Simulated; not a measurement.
# K2NaInP2: a Na atom hops into a vacancy

Aim: the barrier for Na21 to jump 3.37 Å into the empty Na site beside it, in a 2×1×1 supercell of K2NaInP2 with one Na atom removed. The band relaxes its own ends first.

Program: an electronic-structure code. Level of theory: DFT PBE, plane waves, PAW, scalar-relativistic, no spin polarisation. These are calculated values, not measurements.

## Step 1: Starting point

The cell holds 23 atoms (In4K8Na3P8): a = 13.460 Å, b = 6.752 Å, c = 8.940 Å, α = 67.81°, β = 112.11°, γ = 90.00°.

The empty site lies at (0.00, 0.00, 11.81) Å, and Na21 starts at (0.02, -0.01, 8.45) Å. All atoms were shaken by about 0.02 Å to break the symmetry.

Its coordinates follow in the input file.

## Step 2: The band

crystal.atoms is the first end and neb.final_atoms the second, which differs in Na21 alone.

The input, input.yaml:

```yaml
crystal:
  lattice:
    - [0.0, 0.0, 13.459796]
    - [6.751834, 0.0, 0.0]
    - [3.375917, 7.563354, -3.364949]
  atoms:
    - { symbol: K, position: [0.40831446, 0.41381688, 0.64301629] }
    - { symbol: K, position: [0.08904781, 0.58460848, 0.35423298] }
    - { symbol: K, position: [0.33774486, 0.05935683, 0.35525636] }
    - { symbol: K, position: [0.15896019, 0.94179911, 0.64413573] }
    - { symbol: P, position: [0.29916349, 0.61544213, 0.19212684] }
    - { symbol: P, position: [0.20105272, 0.38711306, 0.79876669] }
    - { symbol: P, position: [0.45081827, 0.81241836, 0.80532972] }
    - { symbol: P, position: [0.05062856, 0.18178223, 0.19642195] }
    - { symbol: Na, position: [0.12435674, -0.00299516, 0.00333541] }
    - { symbol: Na, position: [0.37575738, -0.0003907, 0.00384813] }
    - { symbol: In, position: [0.37232435, 0.49962348, -0.00408087] }
    - { symbol: In, position: [0.12506332, 0.49672822, 0.00400402] }
    - { symbol: K, position: [0.91125448, 0.41693556, 0.64997392] }
    - { symbol: K, position: [0.58871538, 0.58955725, 0.35599157] }
    - { symbol: K, position: [0.83709892, 0.0602522, 0.35096889] }
    - { symbol: K, position: [0.66162467, 0.93619344, 0.64832056] }
    - { symbol: P, position: [0.79817379, 0.6142287, 0.19330083] }
    - { symbol: P, position: [0.70050306, 0.38470997, 0.80130934] }
    - { symbol: P, position: [0.95200705, 0.81288588, 0.80336722] }
    - { symbol: P, position: [0.55052315, 0.18427996, 0.19551754] }
    - { symbol: Na, position: [0.62727699, 0.00359411, -0.0006675] }
    - { symbol: In, position: [0.87493171, 0.50113886, 0.00174077] }
    - { symbol: In, position: [0.62571545, 0.49877819, -0.00075839] }
kpoints:
  mp_grid: { grid: [1, 2, 2] }
magnetization:
  spin_polarized: false
scf:
  occupations: { method: fermi_dirac, width: 0.1 }
hamiltonian:
  pseudopotentials: { kind: paw }
  xc: pbe
basis:
  ecutwfc: 420
neb:
  images: 3
  relax_end_points: true
  climbing: true
  f_tol: 0.05
  max_iterations: 40
  order_check: false
  final_atoms:
    - { symbol: K, position: [0.40831446, 0.41381688, 0.64301629] }
    - { symbol: K, position: [0.08904781, 0.58460848, 0.35423298] }
    - { symbol: K, position: [0.33774486, 0.05935683, 0.35525636] }
    - { symbol: K, position: [0.15896019, 0.94179911, 0.64413573] }
    - { symbol: P, position: [0.29916349, 0.61544213, 0.19212684] }
    - { symbol: P, position: [0.20105272, 0.38711306, 0.79876669] }
    - { symbol: P, position: [0.45081827, 0.81241836, 0.80532972] }
    - { symbol: P, position: [0.05062856, 0.18178223, 0.19642195] }
    - { symbol: Na, position: [0.12435674, -0.00299516, 0.00333541] }
    - { symbol: Na, position: [0.37575738, -0.0003907, 0.00384813] }
    - { symbol: In, position: [0.37232435, 0.49962348, -0.00408087] }
    - { symbol: In, position: [0.12506332, 0.49672822, 0.00400402] }
    - { symbol: K, position: [0.91125448, 0.41693556, 0.64997392] }
    - { symbol: K, position: [0.58871538, 0.58955725, 0.35599157] }
    - { symbol: K, position: [0.83709892, 0.0602522, 0.35096889] }
    - { symbol: K, position: [0.66162467, 0.93619344, 0.64832056] }
    - { symbol: P, position: [0.79817379, 0.6142287, 0.19330083] }
    - { symbol: P, position: [0.70050306, 0.38470997, 0.80130934] }
    - { symbol: P, position: [0.95200705, 0.81288588, 0.80336722] }
    - { symbol: P, position: [0.55052315, 0.18427996, 0.19551754] }
    - { symbol: Na, position: [0.87776729, -0.00050449, 0.00035971] }
    - { symbol: In, position: [0.87493171, 0.50113886, 0.00174077] }
    - { symbol: In, position: [0.62571545, 0.49877819, -0.00075839] }
```

Command:

```console
> dft run input.yaml --threads 4 --pin off --max-ram 8192MiB --backend cpu --events-out ev --progress --plain --runs-dir out
```

**Question.** What will these runs give? Wanted: relaxation of the ends; barrier forwards; barrier backwards; second end relative to first; highest image.

As calculated:

| quantity | value |
| --- | --- |
| relaxation of the ends | 0.232 eV lower, moves up to 0.32 Å; 0.273 eV lower, moves up to 0.32 Å |
| barrier forwards | 0.39 eV |
| barrier backwards | 0.39 eV |
| second end relative to first | 0.000 eV |
| highest image | 2 of 0 to 4, climbing |
| band iterations | 5 |

**Reading.** Along this path the system climbs 0.39 eV from the first end (15 kT at 300 K); with a typical attempt rate of 10^13 per second that is roughly 10^7 events a second. The ends differ by 1 meV at most. The input switches the test of curvatures off, so the top was not shown to be a first-order saddle. The top still moved by 7 meV in the last iteration, which bounds the digits to trust. The cell of 23 atoms is small, so the barrier is not converged with size. The k-mesh is coarse.

Run time: the run behind this (23 atoms in its input) took 2.1 min (wall time) on 4 threads of Intel Xeon Platinum 8488C (Sapphire Rapids), with a peak memory of 2.6 GiB. The host was shared with other jobs. The program was a development build.
